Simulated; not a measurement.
# Mg3GeN: a trial structure relaxed, part 2 of 2

Where does this trial cell of Mg3GeN go when cell and atoms are let free?

DFT PBE, scalar-relativistic, plane waves, PAW.

## (4) Final relaxation

The end of the coarse run is made exact in the group found at a tolerance of 0.06 Å and reduced to its primitive cell.

Contents of input.yaml:

```yaml
crystal:
  lattice:
    - [4.2676431425, 0.0, 0.0]
    - [0.0, 4.2676431425, 0.0]
    - [0.0, 0.0, 4.2676431425]
  atoms:
    - { symbol: Mg, position: [0.5, 0.0, 0.0] }
    - { symbol: Mg, position: [0.0, 0.5, 0.0] }
    - { symbol: Mg, position: [0.0, 0.0, 0.5] }
    - { symbol: Ge, position: [0.5, 0.5, 0.5] }
    - { symbol: "N", position: [0.0, 0.0, 0.0] }
basis:
  ecutwfc: 420
kpoints:
  mp_grid: { grid: [10, 10, 10] }
hamiltonian:
  xc: pbe
scf:
  occupations: { method: gaussian, width: 0.1 }
output:
  forces: true
  stress: true
  eigenvalues: true
  write_density: true
  write_potential: true
  elf: true
  volumetric_format: npy
relax:
  adjacent_minimum: "off"
  f_tol: 0.01
  max_steps: 80
  cell: { stress_tol: 0.05 }
```

Launch:

```sh
> dft run input.yaml --threads 1 --pin off --max-ram 2560MiB --backend cpu --events-out ev --progress --plain --runs-dir out
```

What it wrote:

```text
Warning: RAYON_NUM_THREADS=1 ignored (pool sized by the plan → 1); use --threads N
Engine: dft, aarch64-unknown-linux-gnu
Pseudopotentials: kind: paw
Pseudopotential: Mg, paw, valence charge 10, recommended cutoff 420 eV (normal), Mg.paw
Pseudopotential: Ge, paw, valence charge 14, recommended cutoff 420 eV (normal), Ge.paw
Pseudopotential: N, paw, valence charge 5, recommended cutoff 420 eV (normal), N.paw
Functional definition: PBE
  parameter kappa = 0.804
  parameter beta = 0.06672455060314922
  exchange = pbe_x(kappa = kappa, mu = beta*pi^2/3)
  correlation = pbe_c(beta = beta)
Crystal: 5 atoms, lattice volume = 77.726 Å³
Basis set: ecut = 420 eV, 1503 PW (Γ), exchange–correlation on 60×60×60 points (8 copies of the dense FFT grid, shifted against one another)
Bands: 30, of which v1, the nominal top of the filled ones, is band 25 counted from 1 (24 counted from 0)
Symmetry: 48 space group operations
Space group: Pm-3m (ITA 221), of the structure as read, at distance tolerance 4.3e-5 Å
k-points: 56 of 1000
Non-local potential: Mg, projectors of the file, l = 0: 3, l = 1: 2, l = 2: 1
Non-local potential: Ge, projectors of the file, l = 0: 2, l = 1: 2, l = 2: 3, l = 3: 1
Non-local potential: N, projectors of the file, l = 0: 2, l = 1: 2, l = 2: 1
PAW form: soft (Blöchl's): semilocal exchange-correlation on the pseudo side does not see the compensation charge
PAW one-centre angular grid: Mg, 110 points (default); XC on 64 Gauss nodes
PAW one-centre angular grid: Ge, 590 points (default); XC on 64 Gauss nodes
PAW one-centre angular grid: N, 110 points (default); XC on 64 Gauss nodes
Initial density: superposition of atomic densities (neutral atoms: chi_scale 0, normalization atom), corrected by the library's trained network
Initial wavefunctions: pseudopotential atomic-orbital guess
Functional: x = pbe(κ = 0.804, μ = 0.2195149727645171), c = pbe(β = 0.06672455060314922)
SCF iter   1: F=—  HF=-10452.501598 eV  |F-HF|=—  |Δ(HF+E_count)|=         —  Δρ=1.35e-3  dr2=2.52e-3  ethr=1.77e-3  ⟨swp⟩=5.7  Hψ=7127  notcnv=0
preconditioner: auto → Kerker (q_TF=auto, 2.526 Å⁻¹)  [metal: Δε(μ)=0.041 eV  Ē_g=9.001 eV  σ=0.100 eV  W_gap=0.23  n_scr=18 (ndim 8)  ℏωp=16.3 eV  f_vac=0.000  D(μ)=3.83/eV (n_scr^D=32)]
SCF iter   2: F=—  HF=-10452.500787 eV  |F-HF|=—  |Δ(HF+E_count)|=   8.11e-4  Δρ=8.54e-4  dr2=1.05e-3  ethr=5.15e-6  ⟨swp⟩=1.5  Hψ=2519  notcnv=0
SCF iter   3: F=—  HF=-10452.500659 eV  |F-HF|=—  |Δ(HF+E_count)|=   1.28e-4  Δρ=3.57e-4  dr2=1.71e-4  ethr=2.14e-6  ⟨swp⟩=2.0  Hψ=1979  notcnv=0
SCF iter   4: F=—  HF=-10452.500612 eV  |F-HF|=—  |Δ(HF+E_count)|=   4.65e-5  Δρ=1.13e-4  dr2=6.64e-6  ethr=3.48e-7  ⟨swp⟩=2.7  Hψ=2490  notcnv=0
SCF iter   5: F=—  HF=-10452.500293 eV  |F-HF|=—  |Δ(HF+E_count)|=   3.20e-4  Δρ=4.42e-5  dr2=1.88e-6  ethr=1.36e-8  ⟨swp⟩=2.0  Hψ=2994  notcnv=0
SCF iter   6: F=—  HF=-10452.500292 eV  |F-HF|=—  |Δ(HF+E_count)|=   1.64e-7  Δρ=1.80e-5  dr2=1.98e-7  ethr=3.83e-9  ⟨swp⟩=2.0  Hψ=1871  notcnv=0
SCF iter   7: F=-10452.500292 eV  HF=-10452.500292 eV  |F-HF|=4.48e-8  |Δ(HF+E_count)|=   5.06e-8  Δρ=5.90e-6  dr2=4.07e-8  ethr=2.04e-10  ⟨swp⟩=11.8  Hψ=11188  notcnv=0
SCF 1 converged in 7 iterations: F = -10452.500292 eV  dr2 = 4.07e-8
relax step   1: F+E_penalty+E_count = -10452.50029231 eV  Δ(F+E_penalty+E_count) = +0.000e0 eV  max|allowed force component| = 1.402e-29 eV/Å  Δτ_max = 0.0000 Å  P = +0.497 GPa  Ω = 77.726 Å³  (7 SCF iters, dr2 threshold 1.00e-7 eV, accepted)
Crystal: 5 atoms, lattice volume = 78.079 Å³
Basis set: ecut = 420 eV, 1551 PW (Γ), exchange–correlation on 60×60×60 points (8 copies of the dense FFT grid, shifted against one another)
Initial density: handed on by an earlier stage of this run
Initial wavefunctions: those handed on with the density
iter 1 solved again at ethr=7.39e-7 eV; its pass at ethr=3.10e-3 eV (dr2=3.62e-4 eV) is discarded
SCF iter   1: F=—  HF=-10452.501114 eV  |F-HF|=—  |Δ(HF+E_count)|=         —  Δρ=5.24e-4  dr2=3.46e-4  ethr=7.39e-7  ⟨swp⟩=2.0  Hψ=6954  notcnv=0
preconditioner: auto → Kerker (q_TF=auto, 2.524 Å⁻¹)  [metal: Δε(μ)=0.036 eV  Ē_g=8.968 eV  σ=0.100 eV  W_gap=0.20  n_scr=18 (ndim 8)  ℏωp=16.3 eV  f_vac=0.000  D(μ)=3.82/eV (n_scr^D=32)]
SCF iter   2: F=—  HF=-10452.500734 eV  |F-HF|=—  |Δ(HF+E_count)|=   3.80e-4  Δρ=1.24e-4  dr2=9.79e-6  ethr=7.06e-7  ⟨swp⟩=2.0  Hψ=2073  notcnv=0
SCF iter   3: F=—  HF=-10452.500732 eV  |F-HF|=—  |Δ(HF+E_count)|=   2.09e-6  Δρ=7.04e-5  dr2=5.23e-6  ethr=1.02e-9  ⟨swp⟩=10.1  Hψ=13646  notcnv=0
SCF iter   4: F=-10452.500731 eV  HF=-10452.500731 eV  |F-HF|=8.27e-8  |Δ(HF+E_count)|=   1.06e-6  Δρ=1.42e-5  dr2=2.40e-7  ethr=1.02e-9  ⟨swp⟩=7.0  Hψ=10356  notcnv=0
SCF 2 converged in 4 iterations: F = -10452.500731 eV  dr2 = 2.40e-7
relax step   2: F+E_penalty+E_count = -10452.50073102 eV  Δ(F+E_penalty+E_count) = -4.387e-4 eV  max|allowed force component| = 7.560e-30 eV/Å  Δτ_max = 0.0000 Å  P = +0.131 GPa  Ω = 78.079 Å³  energy of the carried Pulay correction = -2.524e-4 eV  (4 SCF iters, dr2 threshold 5.00e-7 eV, accepted)
Crystal: 5 atoms, lattice volume = 78.206 Å³
iter 1 solved again at ethr=9.83e-8 eV; its pass at ethr=3.10e-3 eV (dr2=4.82e-5 eV) is discarded
SCF iter   1: F=—  HF=-10452.501016 eV  |F-HF|=—  |Δ(HF+E_count)|=         —  Δρ=1.85e-4  dr2=4.64e-5  ethr=9.83e-8  ⟨swp⟩=2.0  Hψ=6899  notcnv=0
preconditioner: auto → Kerker (q_TF=auto, 2.524 Å⁻¹)  [metal: Δε(μ)=0.037 eV  Ē_g=8.962 eV  σ=0.100 eV  W_gap=0.21  n_scr=18 (ndim 8)  ℏωp=16.3 eV  f_vac=0.000  D(μ)=3.83/eV (n_scr^D=32)]
SCF iter   2: F=—  HF=-10452.500695 eV  |F-HF|=—  |Δ(HF+E_count)|=   3.21e-4  Δρ=4.91e-5  dr2=2.02e-6  ethr=9.46e-8  ⟨swp⟩=2.0  Hψ=2073  notcnv=0
SCF iter   3: F=—  HF=-10452.500693 eV  |F-HF|=—  |Δ(HF+E_count)|=   2.41e-6  Δρ=3.00e-5  dr2=1.07e-6  ethr=4.11e-9  ⟨swp⟩=1.5  Hψ=1715  notcnv=0
SCF iter   4: F=-10452.500693 eV  HF=-10452.500693 eV  |F-HF|=1.38e-8  |Δ(HF+E_count)|=   1.94e-7  Δρ=6.04e-6  dr2=3.96e-8  ethr=8.74e-11  ⟨swp⟩=6.9  Hψ=10140  notcnv=0
SCF 3 converged in 4 iterations: F = -10452.500693 eV  dr2 = 3.96e-8
relax step   3: F+E_penalty+E_count = -10452.50069273 eV  Δ(F+E_penalty+E_count) = +3.829e-5 eV  max|allowed force component| = 6.561e-30 eV/Å  Δτ_max = 0.0000 Å  P = +0.001 GPa  Ω = 78.206 Å³  energy of the carried Pulay correction = -3.429e-4 eV  (4 SCF iters, dr2 threshold 4.28e-8 eV, accepted)
Initial wavefunctions: pseudopotential atomic-orbital guess (no wavefunctions were taken with the density)
iter 1 solved again at ethr=3.17e-8 eV; its pass at ethr=3.10e-3 eV (dr2=1.55e-5 eV) is discarded
SCF iter   1: F=—  HF=-10452.501240 eV  |F-HF|=—  |Δ(HF+E_count)|=         —  Δρ=1.57e-4  dr2=5.42e-7  ethr=3.17e-8  ⟨swp⟩=3.5  Hψ=11599  notcnv=0
preconditioner: auto → Kerker (q_TF=auto, 2.524 Å⁻¹)  [metal: Δε(μ)=0.037 eV  Ē_g=8.963 eV  σ=0.100 eV  W_gap=0.21  n_scr=18 (ndim 8)  ℏωp=16.3 eV  f_vac=0.000  D(μ)=3.84/eV (n_scr^D=32)]
SCF iter   2: F=—  HF=-10452.501016 eV  |F-HF|=—  |Δ(HF+E_count)|=   2.24e-4  Δρ=7.95e-5  dr2=1.92e-7  ethr=1.11e-9  ⟨swp⟩=2.0  Hψ=3063  notcnv=0
SCF iter   3: F=—  HF=-10452.501039 eV  |F-HF|=—  |Δ(HF+E_count)|=   2.38e-5  Δρ=3.07e-5  dr2=2.56e-8  ethr=3.92e-10  ⟨swp⟩=1.9  Hψ=1892  notcnv=0
SCF iter   4: F=—  HF=-10452.501044 eV  |F-HF|=—  |Δ(HF+E_count)|=   4.15e-6  Δρ=1.82e-6  dr2=2.24e-9  ethr=5.22e-11  ⟨swp⟩=2.0  Hψ=2086  notcnv=0
SCF iter   5: F=—  HF=-10452.501044 eV  |F-HF|=—  |Δ(HF+E_count)|=   1.24e-9  Δρ=5.72e-7  dr2=4.36e-10  ethr=4.57e-12  ⟨swp⟩=2.0  Hψ=2076  notcnv=0
SCF iter   6: F=-10452.501044 eV  HF=-10452.501044 eV  |F-HF|=1.09e-11  |Δ(HF+E_count)|=  1.84e-10  Δρ=2.23e-7  dr2=2.93e-11  ethr=1.00e-12  ⟨swp⟩=4.9  Hψ=8133  notcnv=0
SCF 4 converged in 6 iterations: F = -10452.501044 eV  dr2 = 2.93e-11
relax step   4: F+E_penalty+E_count = -10452.50104356 eV  Δ(F+E_penalty+E_count) = -3.508e-4 eV  max|allowed force component| = 9.992e-30 eV/Å  Δτ_max = 0.0000 Å  P = +0.008 GPa  Ω = 78.206 Å³  stress off target by 8.01e-3 GPa  SCF on the basis re-selected at this cell (its energy is not comparable with the rows above)  (6 SCF iters)
basis re-selected at this cell: Δ(F+E_penalty+E_count) = -3.508e-4 eV, ΔP = +0.007 GPa vs the last step (what re-selecting the basis moved, of the pressure what is left beyond the Pulay correction that the steps carried, after the strain that the cell walked since its last selection, with what the two solves' SCF thresholds leave and, on support functions, any second-order correction that the steps lacked; it is no measure of the basis error at this ecutwfc). This SCF's stress stands 8.01e-3 GPa from its target on what of the cell is left free (relax.cell.stress_tol is 5.00e-2 GPa) and its largest allowed force component is 9.99e-30 eV/Å (relax.f_tol is 1.00e-2 eV/Å): within both
SCF converged after 6 iterations
Free energy (F): -10452.501044 eV
Harris-Foulkes:  -10452.501044 eV  (|F-HF|=1.09e-11)
Internal energy: -10452.481851 eV  (E = F + TS)
E sigma→0 (E₀):  -10452.491447 eV
Entropy (-TS):   -0.019193 eV (-3.839 meV/atom)
Fermi energy:    8.308538 eV
--- Per-component energies (eV) ---
  E_band       = -1111.676508
  E_kinetic    = 471.143426
  E_local      = -6910.087242  (includes V_loc(G=0)·N_el)
  E_nonlocal   = 748.041051
  E_hartree    = 2623.588721
  E_xc         = -224.672584
  E_vxc        = -255.935855  (∫ρ·V_xc dr)
  E_paw        = -3021.989815  (= ΣΔE_a)
  E_vpaw       = -412.015906  (= ΣTr[D̂ρ^β])
  E_aug_tail   = 0.000441  (compensation charges beyond the density's cutoff)
  E_ewald      = -4138.505848
  E_smearing   = -0.019193  (= −TS)
  E_closure    = -0.000000  (closes the sum)
  Σ components = -10452.501044   (vs F -10452.501044, Δ=0.00e0)
--- Forces (eV/Å), atoms counted from 1 ---
  atom   1  Mg     0.00000000    -0.00000000    -0.00000000
  atom   2  Mg     0.00000000     0.00000000    -0.00000000
  atom   3  Mg     0.00000000    -0.00000000     0.00000000
  atom   4  Ge     0.00000000     0.00000000     0.00000000
  atom   5  N      0.00000000    -0.00000000    -0.00000000
  max |Σ_I F_I| component: 1.84e-29 eV/Å
--- Stress (GPa, compression-positive) ---
        0.008006       0.000000       0.000000
        0.000000       0.008006      -0.000000
        0.000000      -0.000000       0.008006
  P = ⅓ Tr σ = 0.0080 GPa (0.080 kbar)
--- Band table (eV; the first three rows and the last of 56) ---
  k-point 0: bands = ["-67.0215", "-67.0149", "-67.0149", "-33.8214", "-33.8214", "-33.8214", "-33.8120", "-33.8120", "-33.8120", "-33.6871", "-33.6871", "-33.6871", "-15.3524", "-15.3524", "-15.3524", "-15.3495", "-15.3495", "-5.5885", "-0.3107", "4.8271", "4.8271", "4.8271", "8.9768", "8.9768", "8.9768", "9.7890", "9.7890", "10.5355", "15.1612", "15.1612"]
  k-point 1: bands = ["-67.0214", "-67.0151", "-67.0149", "-33.8211", "-33.8211", "-33.8211", "-33.8122", "-33.8122", "-33.8121", "-33.6874", "-33.6872", "-33.6872", "-15.3525", "-15.3525", "-15.3524", "-15.3495", "-15.3492", "-5.5678", "-0.3086", "4.7457", "4.8637", "4.8637", "8.1974", "8.9071", "8.9071", "9.8606", "10.2148", "11.2361", "14.7991", "14.7991"]
  k-point 2: bands = ["-67.0209", "-67.0155", "-67.0149", "-33.8205", "-33.8202", "-33.8202", "-33.8126", "-33.8126", "-33.8122", "-33.6885", "-33.6876", "-33.6876", "-15.3526", "-15.3526", "-15.3524", "-15.3494", "-15.3485", "-5.5123", "-0.3078", "4.5808", "4.9655", "4.9655", "7.1814", "8.7139", "8.7139", "10.0692", "10.7755", "12.6548", "14.3339", "14.3339"]
  k-point 55: bands = ["-67.0171", "-67.0171", "-67.0171", "-33.8322", "-33.8322", "-33.8322", "-33.7986", "-33.7986", "-33.7986", "-33.7320", "-33.6706", "-33.6706", "-15.3541", "-15.3541", "-15.3541", "-15.3449", "-15.3449", "-5.0518", "1.1196", "4.2455", "4.2455", "4.2455", "5.4735", "5.4735", "5.4735", "12.2150", "12.2150", "12.2150", "15.2449", "17.9742"]
--- Relaxed structure (3 steps of the walk, 3 accepted, 1 SCFs on fresh bases) ---
  F+E_penalty+E_count = -10452.50104356 eV   max|allowed force component| = 9.992e-30 eV/Å   (the final SCF, on the basis selected at the relaxed cell)
  cell:  # Å, volume = 78.2061 Å³
    - [4.276418519822963, -1.6049416203226965e-35, -6.419766481290786e-35]
    - [4.81482486096809e-35, 4.276418519822963, 0.0]
    - [4.81482486096809e-35, 0.0, 4.276418519822963]
  atoms:
    - { symbol: Mg, position: [0.5, -1.6453155416412899e-37, 8.226577708819715e-38] }
    - { symbol: Mg, position: [8.4616227853651e-37, 0.5, -3.525676161020561e-38] }
    - { symbol: Mg, position: [8.461622785245386e-37, -8.109055169925303e-37, 0.5] }
    - { symbol: Ge, position: [0.5, 0.5, 0.5] }
    - { symbol: N, position: [3.7607212380188998e-37, -2.5267345819028383e-37, -2.1154056965268274e-37] }
```

Wall time 27 s (1 thread of Arm Neoverse V2, shared host); peak memory 0.4 GiB.

The steps of the relaxation:

| step | E - E(step 1) (eV/cell) | largest force component (eV/Å) | pressure (GPa) | volume (Å³) |
| --- | --- | --- | --- | --- |
| 1 | 0.0000 | 0.0000 | 0.50 | 77.73 |
| 2 | -0.0004 | 0.0000 | 0.13 | 78.08 |
| 3 | -0.0004 | 0.0000 | 0.00 | 78.21 |
| 4 | -0.0008 | 0.0000 | 0.01 | 78.21 |

Step 1 is the start. Step 4 repeats the geometry before it on a plane-wave basis chosen anew for that cell, so its energy need not be comparable with the rows above.

|  | before | after | change |
| --- | --- | --- | --- |
| a (Å) | 4.268 | 4.276 | +0.2 % |
| b (Å) | 4.268 | 4.276 | +0.2 % |
| c (Å) | 4.268 | 4.276 | +0.2 % |
| volume (Å³/atom) | 15.55 | 15.64 | +0.6 % |
| shortest distance (Å) | 2.134 | 2.138 | +0.2 % |
| space group (0.01 Å) | Pm-3m | Pm-3m | same |

The run keeps the 48 symmetry operations of the start, so it could not have lowered the symmetry.

Density in a lattice plane of the grid's cell (edges 4.28 and 4.28 Å, at 1.000 of the third edge), which holds Mg and N.

Ten even steps from '0' (0.08 e/Å³) to '9' (31.42 e/Å³):
```
110000000025752000000001
000000000002220000000000
000000000000000000000000
000000000000000000000000
000000000000000000000000
000000000000000000000000
000000000000000000000000
220000000000000000000002
752000000000000000000025
973100000000000000000137
752000000000000000000025
220000000000000000000002
000000000000000000000000
000000000000000000000000
000000000000000000000000
000000000000000000000000
000000000000000000000000
000000000002220000000000
110000000025752000000001
110000000137973100000001
```
Columns run along the first of these edges and rows up along the second, over one cell in 24 and 20 even steps from the bottom left corner. Atoms in the plane (fractional): Mg at (0.50, 0.00), Mg at (0.00, 0.50), N at (0.00, 1.00).

ELF in the same plane.

Ten even steps from '0' (0.01) to '9' (0.82):
```
247998511343334311589974
789998510245454201589998
999987420023332002478999
998875420000000002457889
555543321100000112334555
111112222222222222221111
321000122333333322100012
444200022333333322000244
334420013334443331002443
224420013344444331002442
334420013334443331002443
444200022333333322000244
321000122333333322100012
111112222222222222221111
555543321100000112334555
998875420000000002457889
999987420023332002478999
789998510245454201589998
247998511343334311589974
016998511442224411589961
```
Columns run along the first of these edges and rows up along the second, over one cell in 24 and 20 even steps from the bottom left corner. Atoms in the plane (fractional): Mg at (0.50, 0.00), Mg at (0.00, 0.50), N at (0.00, 1.00).

Both are smooth fields of the valence electrons: close to the nuclei they are not physical.

Maxima of ELF outside the ion cores: 0.83 in the shell around N, 0.8 Å from N; 0.63 on the Ge–Mg line, 1.4 Å from Ge; 0.62 beside Ge, off the lines to its neighbours, 1.4 Å from Ge.

## (5) Variant: xc_grid 4

Contents of input.yaml:

```yaml
crystal:
  lattice:
    - [4.2764185198, 0.0, 0.0]
    - [0.0, 4.2764185198, 0.0]
    - [0.0, 0.0, 4.2764185198]
  atoms:
    - { symbol: Mg, position: [0.5, 0.0, 0.0] }
    - { symbol: Mg, position: [0.0, 0.5, 0.0] }
    - { symbol: Mg, position: [0.0, 0.0, 0.5] }
    - { symbol: Ge, position: [0.5, 0.5, 0.5] }
    - { symbol: "N", position: [0.0, 0.0, 0.0] }
basis:
  ecutwfc: 420
  xc_grid: 4
kpoints:
  mp_grid: { grid: [10, 10, 10] }
hamiltonian:
  xc: pbe
scf:
  occupations: { method: gaussian, width: 0.1 }
output:
  forces: true
  eigenvalues: true
  stress: true
```

Launch:

```sh
> dft run input.yaml --threads 1 --pin off --max-ram 2560MiB --backend cpu --events-out ev --progress --plain --runs-dir out
```

What it wrote (excerpt; [...] marks lines left out):

```text
Warning: RAYON_NUM_THREADS=1 ignored (pool sized by the plan → 1); use --threads N
[...]
[... 5 set-up lines as earlier in the session ...]
[...]
Crystal: 5 atoms, lattice volume = 78.206 Å³
Basis set: ecut = 420 eV, 1551 PW (Γ), exchange–correlation on 120×120×120 points (64 copies of the dense FFT grid, shifted against one another)
Bands: 30, of which v1, the nominal top of the filled ones, is band 25 counted from 1 (24 counted from 0)
[... 2 set-up lines as earlier in the session ...]
k-points: 56 of 1000
[...]
SCF iter   1: F=—  HF=-10452.502173 eV  |F-HF|=—  |Δ(HF+E_count)|=         —  Δρ=1.30e-3  dr2=2.20e-3  ethr=1.77e-3  ⟨swp⟩=5.7  Hψ=6926  notcnv=0
[...]
SCF iter   7: F=-10452.501066 eV  HF=-10452.501066 eV  |F-HF|=4.66e-8  |Δ(HF+E_count)|=   6.80e-8  Δρ=6.13e-6  dr2=2.36e-8  ethr=2.04e-10  ⟨swp⟩=7.4  Hψ=6274  notcnv=0
[...]
SCF converged after 7 iterations
Free energy (F): -10452.501066 eV
[...]
E sigma→0 (E₀):  -10452.491469 eV
Entropy (-TS):   -0.019193 eV (-3.839 meV/atom)
Fermi energy:    8.308522 eV
[...]
--- Forces (eV/Å), atoms counted from 1 ---
  atom   1  Mg    -0.00000000    -0.00000000     0.00000000
  atom   2  Mg     0.00000000    -0.00000000    -0.00000000
  atom   3  Mg     0.00000000    -0.00000000     0.00000000
  atom   4  Ge     0.00000000     0.00000000     0.00000000
  atom   5  N     -0.00000000    -0.00000000     0.00000000
[...]
--- Stress (GPa, compression-positive) ---
        0.008197       0.000000       0.000000
        0.000000       0.008197       0.000000
       -0.000000       0.000000       0.008197
  P = ⅓ Tr σ = 0.0082 GPa (0.082 kbar)
--- Band table (eV; the first three rows and the last of 56) ---
[...]
```

It took 5.8 s on 1 thread of Arm Neoverse V2, shared host; peak memory 0.45 GiB.

```csv
run,ending,energy change,pressure (GPa),gap (eV),force (eV/Å),cycles,time
step 4,converged,0,0.0,0.00,0.00,-,27 s
variant,converged,0.0 meV/atom,0.0,0.00,0.00,7,5.8 s
```

Changing the numerical grids leaves the energy as it was (0.0 meV/atom).

## (6) Results

What follows sums up all 2 parts. Changes of volume or cell count from the first structure of part 1.

```
                                                              quantity                                                                      value
                                symmetry at the end (tolerance 0.05 Å)                                                space group Pm-3m (No. 221)
                                                     conventional cell  a = 4.276 Å, b = 4.276 Å, c = 4.276 Å, α = 90.00°, β = 90.00°, γ = 90.00°
                                                                volume                                                              15.64 Å³/atom
energy over the elements (uncorrected; H, N, O, F and Cl as molecules)                                                              -0.42 eV/atom
                                                       gap on the mesh                                                               none (metal)
```

**Reading.** The space group Pm-3m (No. 221) is kept, and the volume per atom grows by 7.5 % from the first guess. It lies below the elements, which doesn't yet make it stable: competing phases were not computed in this session. No finished test with a distortion of lower symmetry is shown, so the end may be a saddle point. Spin polarisation is off in the runs that give these values; a magnetic solution could lie lower.
